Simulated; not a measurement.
# LaCu2: a single-point run

Wanted: a converged single-point run for LaCu2, and a check of what comes out. The structure is shown as the input types it.

Program: an electronic-structure code. Level of theory: DFT, PBE, PAW with the program's default frozen-core files, scalar-relativistic. These are calculated values, not measurements.

## (1) The starting structure

Symmetry: Cmmm, No. 65, orthorhombic system. The conventional cell has a = 4.345 Å, b = 7.526 Å, c = 3.819 Å, α = 90.00°, β = 90.00°, γ = 90.00°. La (site symmetry mmm) is surrounded by 12 Cu at 3.10 to 3.27 Å. Around Cu (site symmetry m2m) lie 1 Cu at 2.21 Å.

As a file:

```
CELL_PARAMETERS angstrom
4.34500 0.00000 0.00000
-2.17250 3.76288 0.00000
0.00000 0.00000 3.81900
ATOMIC_POSITIONS crystal
La 0.00000 0.00000 0.00000
Cu 0.29333 0.64667 0.50000
Cu 0.70667 0.35333 0.50000
```

## (2) Running it

input.yaml

```yaml
crystal:
  lattice:
    - [4.345, 0.0, 0.0]
    - [-2.1725, 3.7628803794, 0.0]
    - [0.0, 0.0, 3.819]
  atoms:
    - { symbol: La, position: [0.0, 0.0, 0.0] }
    - { symbol: Cu, position: [0.2933333333, 0.6466666667, 0.5] }
    - { symbol: Cu, position: [0.7066666667, 0.3533333333, 0.5] }
kpoints:
  mp_grid: { grid: [8, 8, 8] }
scf:
  occupations: { method: fermi_dirac, width: 0.05 }
  max_iter: 2
hamiltonian:
  xc: pbe
  pseudopotentials: { kind: paw }
output:
  forces: true
  stress: true
  eigenvalues: true
  efg: { contact_densities: true }
  populations: true
```

The run is started by

```bash
dft run input.yaml --threads 1 --pin off --max-ram 3072MiB --backend cpu --events-out ev --progress --plain --runs-dir out
```

Q: Will this input give a usable result? If not, why, and what should change?

After 2 cycles the loop was ended unconverged. The density residual dr2 fell from 0.00817 to 0.00144 eV (threshold 1.0e-7) and was still falling. Nothing that it prints is a result.

In the input, scf.max_iter is 2. The limit on iterations ended the loop before it was done.

Remedy: delete scf.max_iter (the default then holds).

Cost: the run behind this (3 atoms in its input, 2 SCF iterations) lasted 7.3 s of wall time on one thread of Arm Neoverse V2, with a peak memory of 0.44 GiB. The host was shared, so the time is rough. The program was a development build.
